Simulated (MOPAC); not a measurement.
**PM7 run of BPNH5S (SMILES NBPS)**

Aim: a geometry optimisation of BPNH5S. 

Program for the calculation: MOPAC 23.2.5.

2 further runs of the same task are left out: 2 set aside as unsound or not needed.

## 1. Starting point

The species is BPNH5S (9 atoms), meant as a singlet with charge 0. SMILES: `NBPS`. All atoms were displaced at random from a relaxed shape. The run starts from this shape.

Bond lengths: N1–B2 1.381 Å, B2–P3 1.948 Å, P3–S4 2.127 Å, N1–H5 1.035 Å, N1–H6 0.989 Å, B2–H7 1.200 Å, P3–H8 1.415 Å, S4–H9 1.359 Å. Angles: N1–B2–P3 118.6°, B2–P3–S4 94.2°, N1–B2–H7 117.2°, P3–B2–H7 124.2°, B2–N1–H5 122.1°, B2–N1–H6 124.8°, B2–P3–H8 97.6°, S4–P3–H8 96.9°, P3–S4–H9 95.9°, H5–N1–H6 113.1°.

## 2. A geometry optimisation at PM7

mol.mop

```
PM7 GRADIENTS BONDS EF DISP CYCLES=300 GNORM=0.02 THREADS=1 AUX(PRECISION=6)
PM7 optimise

N      0.634403     1.316908    -0.931760
B      0.770317     0.111532    -0.270653
P     -0.759813    -1.092685    -0.203892
S     -1.044114    -0.867900     1.892037
H     -0.234861     1.576219    -1.429832
H      1.329685     2.018629    -0.974160
H      1.826286    -0.109514     0.255408
H     -0.038782    -2.309250    -0.147795
H     -2.388690    -0.683108     1.831583
```

Launch:

```sh
mopac mol.mop
```

mol.out:

```text
MOPAC v23.2.5
PM7 CALCULATION RESULTS

 *  PM7        - The PM7 Hamiltonian to be used
 *  EF         - USE EF ROUTINE FOR MINIMUM SEARCH
 *  THREADS=1  - MULTI-THREADING NOT USED
 *  CYCLES=    - DO A MAXIMUM OF 300 STEPS
 *  GNORM      - EXIT WHEN GRADIENT NORM DROPS BELOW 0.020
 *  AUX        - OUTPUT AUXILIARY INFORMATION
 *  GRADIENTS  - ALL GRADIENTS TO BE PRINTED
 *  DISP       - PRINT DISPERSION AND HYDROGEN BOND ENERGIES
 *  BONDS      - FINAL BOND-ORDER MATRIX TO BE PRINTED
PM7 GRADIENTS BONDS EF DISP CYCLES=300 GNORM=0.02 THREADS=1 AUX(PRECISION=6)
 PM7 optimise

   ATOM   CHEMICAL          X               Y               Z
  NUMBER   SYMBOL      (ANGSTROMS)     (ANGSTROMS)     (ANGSTROMS)

     1       N          0.63440300  *   1.31690800  *  -0.93176000  *
     2       B          0.77031700  *   0.11153200  *  -0.27065300  *
     3       P         -0.75981300  *  -1.09268500  *  -0.20389200  *
     4       S         -1.04411400  *  -0.86790000  *   1.89203700  *
     5       H         -0.23486100  *   1.57621900  *  -1.42983200  *
     6       H          1.32968500  *   2.01862900  *  -0.97416000  *
     7       H          1.82628600  *  -0.10951400  *   0.25540800  *
     8       H         -0.03878200  *  -2.30925000  *  -0.14779500  *
     9       H         -2.38869000  *  -0.68310800  *   1.83158300  *

          CARTESIAN COORDINATES

    NO.       ATOM           X           Y           Z

     1         N          0.6344      1.3169     -0.9318
     2         B          0.7703      0.1115     -0.2707
     3         P         -0.7598     -1.0927     -0.2039
     4         S         -1.0441     -0.8679      1.8920
     5         H         -0.2349      1.5762     -1.4298
     6         H          1.3297      2.0186     -0.9742
     7         H          1.8263     -0.1095      0.2554
     8         H         -0.0388     -2.3093     -0.1478
     9         H         -2.3887     -0.6831      1.8316

           Empirical Formula: H5 N B P S  =     9 atoms

      MOLECULAR POINT GROUP   :   C1

      RHF CALCULATION, NO. OF DOUBLY OCCUPIED LEVELS = 12

          Geometry optimization using EF

          DIAGONAL MATRIX USED AS START HESSIAN

 CYCLE:     1 TIME:   0.008 TIME LEFT:  2.00D  GRAD.:   130.568 HEAT: -4.268822
 CYCLE:     2 TIME:   0.008 TIME LEFT:  2.00D  GRAD.:    88.341 HEAT: -10.96465
 CYCLE:     3 TIME:   0.004 TIME LEFT:  2.00D  GRAD.:    78.602 HEAT: -14.46392
 CYCLE:     4 TIME:   0.008 TIME LEFT:  2.00D  GRAD.:    41.173 HEAT: -17.72263
 CYCLE:     5 TIME:   0.000 TIME LEFT:  2.00D  GRAD.:    32.461 HEAT: -18.76089
 CYCLE:     6 TIME:   0.008 TIME LEFT:  2.00D  GRAD.:    20.263 HEAT: -19.48074
 CYCLE:     7 TIME:   0.000 TIME LEFT:  2.00D  GRAD.:    16.336 HEAT: -19.82005
 CYCLE:     8 TIME:   0.004 TIME LEFT:  2.00D  GRAD.:    14.041 HEAT: -20.09345
 CYCLE:     9 TIME:   0.008 TIME LEFT:  2.00D  GRAD.:    10.195 HEAT: -20.35325
 CYCLE:    10 TIME:   0.000 TIME LEFT:  2.00D  GRAD.:     7.765 HEAT: -20.46702
 CYCLE:    11 TIME:   0.008 TIME LEFT:  2.00D  GRAD.:     5.404 HEAT: -20.53155
 CYCLE:    12 TIME:   0.004 TIME LEFT:  2.00D  GRAD.:     5.793 HEAT: -20.59805
 CYCLE:    13 TIME:   0.004 TIME LEFT:  2.00D  GRAD.:     7.285 HEAT: -20.68013
 CYCLE:    14 TIME:   0.004 TIME LEFT:  2.00D  GRAD.:     7.305 HEAT: -20.76505
 CYCLE:    15 TIME:   0.004 TIME LEFT:  2.00D  GRAD.:     5.425 HEAT: -20.84354
 CYCLE:    16 TIME:   0.004 TIME LEFT:  2.00D  GRAD.:     3.672 HEAT: -20.87916
 CYCLE:    17 TIME:   0.004 TIME LEFT:  2.00D  GRAD.:     2.875 HEAT: -20.91704
 CYCLE:    18 TIME:   0.004 TIME LEFT:  2.00D  GRAD.:     2.846 HEAT: -20.93705
 CYCLE:    19 TIME:   0.004 TIME LEFT:  2.00D  GRAD.:     3.060 HEAT: -20.96463
 CYCLE:    20 TIME:   0.004 TIME LEFT:  2.00D  GRAD.:     1.992 HEAT: -20.97790
 CYCLE:    21 TIME:   0.004 TIME LEFT:  2.00D  GRAD.:     1.943 HEAT: -20.99489
 CYCLE:    22 TIME:   0.004 TIME LEFT:  2.00D  GRAD.:     2.442 HEAT: -21.00650
 CYCLE:    23 TIME:   0.004 TIME LEFT:  2.00D  GRAD.:     8.645 HEAT: -21.07574
 CYCLE:    24 TIME:   0.004 TIME LEFT:  2.00D  GRAD.:     9.463 HEAT: -21.16724
 CYCLE:    25 TIME:   0.012 TIME LEFT:  2.00D  GRAD.:    31.946 HEAT: -21.39325
 CYCLE:    26 TIME:   0.008 TIME LEFT:  2.00D  GRAD.:    24.129 HEAT: -21.67838
 CYCLE:    27 TIME:   0.012 TIME LEFT:  2.00D  GRAD.:    20.075 HEAT: -21.87652
 CYCLE:    28 TIME:   0.004 TIME LEFT:  2.00D  GRAD.:     6.621 HEAT: -22.14197
 CYCLE:    29 TIME:   0.004 TIME LEFT:  2.00D  GRAD.:     6.566 HEAT: -22.36782
 CYCLE:    30 TIME:   0.004 TIME LEFT:  2.00D  GRAD.:    14.851 HEAT: -22.63686
 CYCLE:    31 TIME:   0.004 TIME LEFT:  2.00D  GRAD.:    18.583 HEAT: -22.76442
 CYCLE:    32 TIME:   0.004 TIME LEFT:  2.00D  GRAD.:     9.402 HEAT: -22.94824
 CYCLE:    33 TIME:   0.008 TIME LEFT:  2.00D  GRAD.:    16.878 HEAT: -23.08100
 CYCLE:    34 TIME:   0.004 TIME LEFT:  2.00D  GRAD.:    15.150 HEAT: -23.33130
 CYCLE:    35 TIME:   0.004 TIME LEFT:  2.00D  GRAD.:    15.670 HEAT: -23.88170
 CYCLE:    36 TIME:   0.004 TIME LEFT:  2.00D  GRAD.:    25.462 HEAT: -24.22228
 CYCLE:    37 TIME:   0.004 TIME LEFT:  2.00D  GRAD.:    22.649 HEAT: -24.62557
 CYCLE:    38 TIME:   0.004 TIME LEFT:  2.00D  GRAD.:    10.862 HEAT: -24.99938
 CYCLE:    39 TIME:   0.004 TIME LEFT:  2.00D  GRAD.:    14.616 HEAT: -25.08653
 CYCLE:    40 TIME:   0.004 TIME LEFT:  2.00D  GRAD.:     6.646 HEAT: -25.21599
 CYCLE:    41 TIME:   0.004 TIME LEFT:  2.00D  GRAD.:     4.246 HEAT: -25.26921
 CYCLE:    42 TIME:   0.004 TIME LEFT:  2.00D  GRAD.:     5.134 HEAT: -25.31396
 CYCLE:    43 TIME:   0.004 TIME LEFT:  2.00D  GRAD.:     3.218 HEAT: -25.33213
 CYCLE:    44 TIME:   0.004 TIME LEFT:  2.00D  GRAD.:     2.715 HEAT: -25.34934
 CYCLE:    45 TIME:   0.004 TIME LEFT:  2.00D  GRAD.:     3.057 HEAT: -25.36326
 CYCLE:    46 TIME:   0.004 TIME LEFT:  2.00D  GRAD.:     2.382 HEAT: -25.37796
 CYCLE:    47 TIME:   0.008 TIME LEFT:  2.00D  GRAD.:     2.187 HEAT: -25.39157
 CYCLE:    48 TIME:   0.004 TIME LEFT:  2.00D  GRAD.:     1.416 HEAT: -25.40002
 CYCLE:    49 TIME:   0.004 TIME LEFT:  2.00D  GRAD.:     1.107 HEAT: -25.40273
 CYCLE:    50 TIME:   0.004 TIME LEFT:  2.00D  GRAD.:     0.915 HEAT: -25.40477
 CYCLE:    51 TIME:   0.004 TIME LEFT:  2.00D  GRAD.:     0.968 HEAT: -25.40772
 CYCLE:    52 TIME:   0.004 TIME LEFT:  2.00D  GRAD.:     0.901 HEAT: -25.40925
 CYCLE:    53 TIME:   0.004 TIME LEFT:  2.00D  GRAD.:     0.633 HEAT: -25.41107
 CYCLE:    54 TIME:   0.004 TIME LEFT:  2.00D  GRAD.:     0.533 HEAT: -25.41172
 CYCLE:    55 TIME:   0.004 TIME LEFT:  2.00D  GRAD.:     0.636 HEAT: -25.41242
 CYCLE:    56 TIME:   0.004 TIME LEFT:  2.00D  GRAD.:     0.259 HEAT: -25.41272
 CYCLE:    57 TIME:   0.004 TIME LEFT:  2.00D  GRAD.:     0.222 HEAT: -25.41283
 CYCLE:    58 TIME:   0.004 TIME LEFT:  2.00D  GRAD.:     0.404 HEAT: -25.41324
 CYCLE:    59 TIME:   0.004 TIME LEFT:  2.00D  GRAD.:     0.407 HEAT: -25.41352
 CYCLE:    60 TIME:   0.004 TIME LEFT:  2.00D  GRAD.:     0.957 HEAT: -25.41439
 CYCLE:    61 TIME:   0.004 TIME LEFT:  2.00D  GRAD.:     0.504 HEAT: -25.41510
 CYCLE:    62 TIME:   0.004 TIME LEFT:  2.00D  GRAD.:     0.288 HEAT: -25.41563
 CYCLE:    63 TIME:   0.004 TIME LEFT:  2.00D  GRAD.:     0.164 HEAT: -25.41586
 CYCLE:    64 TIME:   0.004 TIME LEFT:  2.00D  GRAD.:     0.161 HEAT: -25.41593
 CYCLE:    65 TIME:   0.004 TIME LEFT:  2.00D  GRAD.:     0.147 HEAT: -25.41596
 CYCLE:    66 TIME:   0.012 TIME LEFT:  2.00D  GRAD.:     0.883 HEAT: -25.40786
 CYCLE:    67 TIME:   0.004 TIME LEFT:  2.00D  GRAD.:     0.090 HEAT: -25.41601
 CYCLE:    68 TIME:   0.004 TIME LEFT:  2.00D  GRAD.:     0.065 HEAT: -25.41603
 CYCLE:    69 TIME:   0.004 TIME LEFT:  2.00D  GRAD.:     0.047 HEAT: -25.41605
 CYCLE:    70 TIME:   0.004 TIME LEFT:  2.00D  GRAD.:     0.028 HEAT: -25.41607
 CYCLE:    71 TIME:   0.004 TIME LEFT:  2.00D  GRAD.:     0.028 HEAT: -25.41607
 CYCLE:    72 TIME:   0.004 TIME LEFT:  2.00D  GRAD.:     0.209 HEAT: -25.41522
 CYCLE:    73 TIME:   0.004 TIME LEFT:  2.00D  GRAD.:     0.022 HEAT: -25.41607
 CYCLE:    74 TIME:   0.004 TIME LEFT:  2.00D  GRAD.:     0.017 HEAT: -25.41606

     GRADIENT =  0.01692 IS LESS THAN CUTOFF =  0.02000

 -------------------------------------------------------------------------------
 PM7 GRADIENTS BONDS EF DISP CYCLES=300 GNORM=0.02 THREADS=1 AUX(PRECISION=6)
 PM7 optimise

     GEOMETRY OPTIMISED USING EIGENVECTOR FOLLOWING (EF).
     SCF FIELD WAS ACHIEVED

                              PM7 CALCULATION

          FINAL HEAT OF FORMATION =        -25.41606 KCAL/MOL =    -106.34078 KJ/MOL

          TOTAL ENERGY            =     -15309.60552 KCAL/MOL = ELECTRONIC ENERGY + CORE-CORE REPULSION
          ENERGY OF ATOMS         =      15284.77841 KCAL/MOL
                              SUM =        -24.82710 KCAL/MOL
          DISPERSION ENERGY       =         -0.58895 KCAL/MOL
                              SUM =        -25.41606 KCAL/MOL = FINAL HEAT OF FORMATION

          TOTAL ENERGY            =       -663.88733 EV
          ELECTRONIC ENERGY       =      -1744.84103 EV
          CORE-CORE REPULSION     =       1080.95370 EV
          COSMO AREA              =        127.16 SQUARE ANGSTROMS
          COSMO VOLUME            =        114.25 CUBIC ANGSTROMS

          GRADIENT NORM           =          0.01692          =       0.00564 PER ATOM
          IONIZATION POTENTIAL    =          9.414004 EV
          HOMO LUMO ENERGIES (EV) =         -9.414 -1.582
          NO. OF FILLED LEVELS    =         12
          MOLECULAR WEIGHT        =         92.8900         POINT GROUP:  C1

          MOLECULAR DIMENSIONS (Angstroms)

            Atom       Atom       Distance
            H     9    H     6     5.68479
            H     8    H     5     3.81851
            H     7    S     4     1.42234

          SCF CALCULATIONS        =         81

          WALL-CLOCK TIME         =      0.352 SECONDS
          COMPUTATION TIME        =      0.349 SECONDS

       FINAL  POINT  AND  DERIVATIVES

   PARAMETER     ATOM    TYPE            VALUE        GRADIENT
      1          1  N    CARTESIAN X     0.706419      0.006723  KCAL/ANGSTROM
      2          1  N    CARTESIAN Y     1.447847     -0.004034  KCAL/ANGSTROM
      3          1  N    CARTESIAN Z    -0.658933      0.003110  KCAL/ANGSTROM
      4          2  B    CARTESIAN X     0.752085      0.002851  KCAL/ANGSTROM
      5          2  B    CARTESIAN Y     0.101173      0.004497  KCAL/ANGSTROM
      6          2  B    CARTESIAN Z    -0.766217     -0.001927  KCAL/ANGSTROM
      7          3  P    CARTESIAN X    -0.469094     -0.001611  KCAL/ANGSTROM
      8          3  P    CARTESIAN Y    -1.342094      0.001773  KCAL/ANGSTROM
      9          3  P    CARTESIAN Z     0.011454      0.000399  KCAL/ANGSTROM
     10          4  S    CARTESIAN X    -1.393799     -0.001010  KCAL/ANGSTROM
     11          4  S    CARTESIAN Y    -0.655481     -0.000384  KCAL/ANGSTROM
     12          4  S    CARTESIAN Z     1.849713     -0.001410  KCAL/ANGSTROM
     13          5  H    CARTESIAN X     0.093844     -0.004605  KCAL/ANGSTROM
     14          5  H    CARTESIAN Y     1.974548     -0.002996  KCAL/ANGSTROM
     15          5  H    CARTESIAN Z    -0.061924     -0.004824  KCAL/ANGSTROM
     16          6  H    CARTESIAN X     1.277701     -0.001934  KCAL/ANGSTROM
     17          6  H    CARTESIAN Y     2.069650     -0.001989  KCAL/ANGSTROM
     18          6  H    CARTESIAN Z    -1.205538      0.002139  KCAL/ANGSTROM
     19          7  H    CARTESIAN X     1.511541     -0.004583  KCAL/ANGSTROM
     20          7  H    CARTESIAN Y    -0.477124      0.005624  KCAL/ANGSTROM
     21          7  H    CARTESIAN Z    -1.513644      0.000270  KCAL/ANGSTROM
     22          8  H    CARTESIAN X     0.461714     -0.001505  KCAL/ANGSTROM
     23          8  H    CARTESIAN Y    -2.433893      0.000473  KCAL/ANGSTROM
     24          8  H    CARTESIAN Z     0.411725     -0.001083  KCAL/ANGSTROM
     25          9  H    CARTESIAN X    -2.699334      0.005673  KCAL/ANGSTROM
     26          9  H    CARTESIAN Y    -0.909814     -0.002966  KCAL/ANGSTROM
     27          9  H    CARTESIAN Z     1.555398      0.003326  KCAL/ANGSTROM

   ATOM   CHEMICAL          X               Y               Z
  NUMBER   SYMBOL      (ANGSTROMS)     (ANGSTROMS)     (ANGSTROMS)

     1       N          0.70641853  *   1.44784697  *  -0.65893313  *
     2       B          0.75208458  *   0.10117265  *  -0.76621732  *
     3       P         -0.46909395  *  -1.34209405  *   0.01145358  *
     4       S         -1.39379932  *  -0.65548092  *   1.84971267  *
     5       H          0.09384404  *   1.97454808  *  -0.06192389  *
     6       H          1.27770116  *   2.06965022  *  -1.20553761  *
     7       H          1.51154083  *  -0.47712429  *  -1.51364414  *
     8       H          0.46171378  *  -2.43389346  *   0.41172503  *
     9       H         -2.69933414  *  -0.90981443  *   1.55539762  *

                             CARTESIAN COORDINATES

   1    N        0.706418529     1.447846973    -0.658933134
   2    B        0.752084576     0.101172655    -0.766217322
   3    P       -0.469093947    -1.342094046     0.011453585
   4    S       -1.393799319    -0.655480924     1.849712671
   5    H        0.093844036     1.974548080    -0.061923888
   6    H        1.277701157     2.069650218    -1.205537613
   7    H        1.511540828    -0.477124287    -1.513644141
   8    H        0.461713785    -2.433893455     0.411725035
   9    H       -2.699334142    -0.909814431     1.555397624

           Empirical Formula: H5 N B P S  =     9 atoms

      MOLECULAR POINT GROUP   :   C1

                  EIGENVALUES
 -45.45054 -36.85299 -26.78034 -18.75192 -18.26716 -15.39248 -14.95836 -14.04254
 -12.50529 -11.85490 -10.23253  -9.41400  -1.58239  -1.27254  -1.14407  -0.77148
  -0.68727  -0.59702  -0.36465   0.62123   1.87955   2.36957   2.77666   4.02025
   5.52104   6.02563 103.81783 104.02849 104.46494 104.54110 104.90316

              NET ATOMIC CHARGES AND DIPOLE CONTRIBUTIONS

  ATOM NO.   TYPE          CHARGE      No. of ELECS.   s-Pop       p-Pop       d-Pop
    1          N          -0.384567        5.3846     1.50026     3.88431
    2          B          -0.047630        3.0476     0.63853     2.40910
    3          P          -0.623552        5.6236     1.80703     3.76103     0.05549
    4          S          -0.048472        6.0485     1.88266     4.06145     0.10436
    5          H           0.274668        0.7253     0.72533
    6          H           0.274626        0.7254     0.72537
    7          H           0.140695        0.8593     0.85931
    8          H           0.214061        0.7859     0.78594
    9          H           0.200171        0.7998     0.79983
 DIPOLE           X         Y         Z       TOTAL
 POINT-CHG.     0.963     3.110     0.151     3.259
 HYBRID        -0.241     0.330     0.187     0.450
 SUM            0.722     3.440     0.339     3.531

          ATOMIC ORBITAL ELECTRON POPULATIONS

     Atom    s        px        py        pz      x^2-y^2     xz        z^2       yz        xy
    1  N   1.50026   1.32723   1.22425   1.33284
    2  B   0.63853   0.81533   0.73663   0.85713
    3  P   1.80703   1.34716   1.17267   1.24121   0.00769   0.01366   0.01154   0.00970   0.01290
    4  S   1.88266   1.12723   1.80012   1.13410   0.04837   0.01660   0.02167   0.00898   0.00875
    5  H   0.72533
    6  H   0.72537
    7  H   0.85931
    8  H   0.78594
    9  H   0.79983

          BONDING CONTRIBUTION OF EACH M.O.

  0.6951  1.4184  0.8480  1.9433  1.9999  2.0308  1.9372  1.3067  1.5517  1.6490
  0.4365  0.9853 -1.2513 -0.3887 -1.2850 -0.2037 -0.0560 -0.0012 -0.7269 -1.7842
 -1.8744 -1.8078 -1.9067 -1.8377 -1.8326 -1.6489 -0.0302 -0.0232 -0.0720 -0.0239
 -0.0475

            (VALENCIES)   BOND ORDERS

     1  N     (3.445)     2  B 1.585     5  H 0.897     6  H 0.896     3  P 0.038     8  H 0.010

     2  B     (3.556)     1  N 1.585     3  P 0.935     7  H 0.912     4  S 0.072     8  H 0.021     5  H 0.014

     3  P     (2.946)     4  S 1.037     2  B 0.935     8  H 0.880     1  N 0.038     7  H 0.037     6  H 0.011

     4  S     (2.111)     3  P 1.037     9  H 0.942     2  B 0.072     8  H 0.038     7  H 0.011

     5  H     (0.925)     1  N 0.897     2  B 0.014

     6  H     (0.925)     1  N 0.896     3  P 0.011

     7  H     (0.980)     2  B 0.912     3  P 0.037     4  S 0.011

     8  H     (0.954)     3  P 0.880     4  S 0.038     2  B 0.021     1  N 0.010

     9  H     (0.960)     4  S 0.942

 *                    *
 * JOB ENDED NORMALLY *
 *                    *

 TOTAL JOB TIME:             0.36 SECONDS

 == MOPAC DONE ==
```

Run time: 0.38 s. Hardware: 1 thread of Arm Neoverse N1, shared host.

Steps, from the record of the run:

```tsv
step	energy from the first frame kept (eV)	largest force (eV/Å)
0	0.0000	4.2796
3	-0.5834	0.9224
6	-0.6744	0.4264
9	-0.7024	0.1596
12	-0.7117	0.1686
15	-0.7203	0.0925
18	-0.7240	0.0580
21	-0.7258	0.0619
24	-0.7426	1.1121
27	-0.7751	0.1636
30	-0.8020	0.5603
33	-0.8266	0.3188
36	-0.8828	0.7478
39	-0.9084	0.1804
42	-0.9134	0.0897
45	-0.9154	0.0581
48	-0.9165	0.0202
51	-0.9167	0.0202
54	-0.9169	0.0143
57	-0.9169	0.0115
60	-0.9170	0.0139
63	-0.9170	0.0036
66	-0.9170	0.0021
69	-0.9170	0.0008
72	-0.9170	0.0006
73	-0.9170	0.0004
```

After the run. Bond lengths: N1–B2 1.352 Å, B2–P3 2.044 Å, P3–S4 2.169 Å, N1–H5 1.005 Å, N1–H6 1.006 Å, B2–H7 1.212 Å, P3–H8 1.490 Å, S4–H9 1.362 Å. Angles: N1–B2–P3 130.8°, B2–P3–S4 110.7°, N1–B2–H7 123.0°, P3–B2–H7 105.8°, B2–N1–H5 126.2°, B2–N1–H6 123.6°, B2–P3–H8 104.3°, S4–P3–H8 105.7°, P3–S4–H9 99.6°, H5–N1–H6 110.2°.

## 3. Summary of results

At PM7:

```
               quantity           value
total energy at the end    -24.39741 Eh
          dipole moment          3.53 D
            HOMO energy        -9.41 eV
            LUMO energy        -1.58 eV
          HOMO–LUMO gap         7.83 eV
      dispersion energy    -2.46 kJ/mol
      heat of formation  -25.4 kcal/mol
```

In words: At the final geometry: Bond lengths: N1–B2 1.352 Å, B2–P3 2.044 Å, P3–S4 2.169 Å, N1–H5 1.005 Å, N1–H6 1.006 Å, B2–H7 1.212 Å, P3–H8 1.490 Å, S4–H9 1.362 Å. Angles: N1–B2–P3 130.8°, B2–P3–S4 110.7°, N1–B2–H7 123.0°, P3–B2–H7 105.8°, B2–N1–H5 126.2°, B2–N1–H6 123.6°, B2–P3–H8 104.3°, S4–P3–H8 105.7°, P3–S4–H9 99.6°, H5–N1–H6 110.2°. The optimisation took 73 steps and changed the energy by -0.917 eV.
